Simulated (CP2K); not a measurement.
**SnSiH4ClF (SMILES [F][SnH]([SiH3])[Cl]): PM6**

What is the vertical singlet–triplet gap of SnSiH4ClF at PM6? 

Program for the calculation: CP2K 2026.2.

3 further runs of the same task are left out: 1 that didn't finish, 2 set aside as unsound or not needed. Runs told in other sessions of the task aren't counted.

### 1 The molecule

SnSiH4ClF: 8 atoms, total charge 0, spin state singlet. As SMILES, `[F][SnH]([SiH3])[Cl]`. The coordinates come from a PBE0-D4/def2-TZVP relaxation.

Bond lengths: F1–Sn2 1.922 Å, Sn2–Si3 2.562 Å, Sn2–Cl4 2.326 Å, Sn2–H5 1.703 Å, Si3–H6 1.483 Å, Si3–H7 1.483 Å, Si3–H8 1.481 Å. Some angles: F1–Sn2–Si3 106.4°, F1–Sn2–Cl4 104.0°, Si3–Sn2–Cl4 108.4°, F1–Sn2–H5 104.3°, Si3–Sn2–H5 125.0°, Cl4–Sn2–H5 106.7°, Sn2–Si3–H6 108.7°, Sn2–Si3–H7 107.9°, Sn2–Si3–H8 107.4°, H6–Si3–H7 110.5°.

### 2 The energy at PM6

Contents of molecule.xyz:

```xyz
8

F     -2.164400     1.207300     0.065000
Sn    -0.491100     0.743900    -0.760400
Si     0.772400    -0.710700     0.928600
Cl    -1.103700    -0.588800    -2.566200
H      0.081000     2.212200    -1.406000
H      1.077500     0.107800     2.127500
H      2.025400    -1.174900     0.284900
H     -0.104900    -1.854000     1.270900
```

Contents of run.inp:

```
&GLOBAL
   PROJECT run
   RUN_TYPE ENERGY
   PRINT_LEVEL MEDIUM
&END GLOBAL
&FORCE_EVAL
   METHOD QUICKSTEP
   &DFT
      &QS
         METHOD PM6
         EPS_DEFAULT 1.0E-10
         &SE
            &COULOMB
               CUTOFF [angstrom] 50
               RC_RANGE [angstrom] 0
            &END COULOMB
            &EXCHANGE
               CUTOFF [angstrom] 50
               RC_RANGE [angstrom] 0
            &END EXCHANGE
         &END SE
      &END QS
      &POISSON
         PERIODIC NONE
         POISSON_SOLVER ANALYTIC
      &END POISSON
      &SCF
         SCF_GUESS ATOMIC
         EPS_SCF 1.0E-07
         MAX_SCF 80
         ADDED_MOS 8
         &DIAGONALIZATION
            ALGORITHM STANDARD
         &END DIAGONALIZATION
         &MIXING
            METHOD DIRECT_P_MIXING
            ALPHA 0.4
         &END MIXING
      &END SCF
      &PRINT
         &MOMENTS
            PERIODIC F
            REFERENCE COM
            MAX_MOMENT 1
         &END MOMENTS
         &MO ON
            ENERGIES T
            OCCUPATION_NUMBERS T
            NDIGITS 6
            &EACH
               QS_SCF 0
            &END EACH
            ADD_LAST NUMERIC
         &END MO
         &HIRSHFELD OFF
         &END HIRSHFELD
      &END PRINT
   &END DFT
   &SUBSYS
      &CELL
         ABC 12.2 12.1 12.7
         PERIODIC NONE
      &END CELL
      &TOPOLOGY
         COORD_FILE_NAME molecule.xyz
         COORD_FILE_FORMAT XYZ
         &CENTER_COORDINATES
         &END CENTER_COORDINATES
      &END TOPOLOGY
   &END SUBSYS
&END FORCE_EVAL
```

The run is started by

```
OMP_NUM_THREADS=1 cp2k.psmp run.inp > run.out
```

Output:

```text
CP2K| version string:                                       CP2K version 2026.2
[...]
 GLOBAL| Method name                                                        CP2K
[...]
 GLOBAL| Run type                                                         ENERGY
[...]
                             - Atoms:                                          8
[...]
                             - Spherical basis functions:                     30
[...]
 Number of electrons:                                                         26
[...]
     1 P_Mix/Diag. 0.40E+00    0.0     0.81234836       -30.4844435140 -3.05E+01
[...]
    22 DIIS/Diag.  0.55E-07    0.0     0.00000007       -34.1886310465 -7.11E-14
  *** SCF run converged in    22 steps ***
  Core-core repulsion energy [eV]:                           1167.75061204342001
  Core Hamiltonian energy [eV]:                             -1511.08131306110863
  Two-electron integral energy [eV]:                        -1173.97852383590543
  Electronic energy [eV]:                                   -2098.07057497906135
  Total energy [eV]:                                         -930.31996293564123
  Atomic reference energy [eV]:                               924.76729463090328
  Heat of formation [kcal/mol]:                              -128.04758318126540
[...]
 SE_DIPOLE| Moment [Debye]         -4.45270799      -0.76203488      -1.88800848
 SE_DIPOLE| Derivative [a.u.]       0.00000000       0.00000000       0.00000000
 ENERGY| Total FORCE_EVAL ( QS ) energy [hartree]            -34.188631046468828
[...]
```

It took 1.3 s on 1 thread of Intel Xeon Platinum 8488C (Sapphire Rapids), shared host; peak memory 0.19 GiB.

### 3 The triplet

molecule.xyz is that of step 2.

Contents of qs.inp:

```
&GLOBAL
  PROJECT_NAME qs
  RUN_TYPE ENERGY
  PRINT_LEVEL MEDIUM
&END
&FORCE_EVAL
  METHOD QS
  &DFT
    MULTIPLICITY 3
    UKS T
    &QS
      METHOD PM6
      EPS_DEFAULT 1.0E-10
      &SE
        &COULOMB
          CUTOFF [angstrom] 50
          RC_RANGE [angstrom] 0
        &END
        &EXCHANGE
          CUTOFF [angstrom] 50
          RC_RANGE [angstrom] 0
        &END
      &END
    &END
    &POISSON
      PERIODIC NONE
      POISSON_SOLVER ANALYTIC
    &END
    &SCF
      SCF_GUESS ATOMIC
      EPS_SCF 1.0E-07
      MAX_SCF 80
      ADDED_MOS 8
      &DIAGONALIZATION
        ALGORITHM STANDARD
      &END
      &MIXING
        METHOD DIRECT_P_MIXING
        ALPHA 0.4
      &END
    &END
    &PRINT
      &MOMENTS
        PERIODIC F
        REFERENCE COM
        MAX_MOMENT 1
      &END
      &MO ON
        ENERGIES T
        OCCUPATION_NUMBERS T
        NDIGITS 6
        &EACH
          QS_SCF 0
        &END
        ADD_LAST NUMERIC
      &END
      &HIRSHFELD OFF
      &END
    &END
  &END
  &SUBSYS
    &CELL
      ABC 12.2 12.1 12.7
      PERIODIC NONE
    &END
    &TOPOLOGY
      COORD_FILE_NAME molecule.xyz
      COORD_FILE_FORMAT XYZ
      &CENTER_COORDINATES
      &END
    &END
  &END
&END
```

The run is started by

```
OMP_NUM_THREADS=1 cp2k.psmp -i qs.inp -o qs.out
```

Output:

```text
CP2K| version string:                                       CP2K version 2026.2
[...]
 GLOBAL| Method name                                                        CP2K
[...]
 GLOBAL| Run type                                                         ENERGY
[...]
                             - Atoms:                                          8
[...]
                             - Spherical basis functions:                     30
[...]
 Number of electrons:                                                         14
[...]
     1 P_Mix/Diag. 0.40E+00    0.0     0.47368206       -30.4844435140 -3.05E+01
[...]
    39 DIIS/Diag.  0.55E-07    0.0     0.00000007       -34.0455082414 -2.06E-13
  *** SCF run converged in    39 steps ***
  Core-core repulsion energy [eV]:                           1167.75061204342001
  Core Hamiltonian energy [eV]:                             -1504.22674653030936
  Two-electron integral energy [eV]:                        -1179.89851772250927
  Electronic energy [eV]:                                   -2094.17600539156365
  Total energy [eV]:                                         -926.42539334814376
  Atomic reference energy [eV]:                               924.76729463090328
  Heat of formation [kcal/mol]:                               -38.23666780841930
[...]
 SE_DIPOLE| Moment [Debye]         -3.79540986      -0.98424758      -1.00346276
 SE_DIPOLE| Derivative [a.u.]       0.00000000       0.00000000       0.00000000
 ENERGY| Total FORCE_EVAL ( QS ) energy [hartree]            -34.045508241394764
[...]
```

Run time: 1.1 s. Hardware: 1 thread of Intel Xeon Platinum 8488C (Sapphire Rapids), shared host; peak memory 0.19 GiB.

### 4 Summary of results

At PM6:

| quantity | value |
| --- | --- |
| singlet: total energy | -34.18863 Eh |
| singlet: dipole moment | 4.90 D |
| singlet: HOMO energy | -10.18 eV |
| singlet: LUMO energy | -1.06 eV |
| singlet: HOMO–LUMO gap | 9.11 eV |
| singlet: heat of formation | -128.0 kcal/mol |
| triplet: total energy | -34.04551 Eh |
| triplet: dipole moment | 4.05 D |
| triplet: HOMO energy (highest over α and β) | -6.33 eV |
| triplet: LUMO energy (lowest over α and β) | -4.96 eV |
| triplet: heat of formation | -38.2 kcal/mol |
| vertical energy of the triplet above the singlet | 3.895 eV |

What this shows: At this shape the triplet lies 3.89 eV (90 kcal/mol) above the singlet.
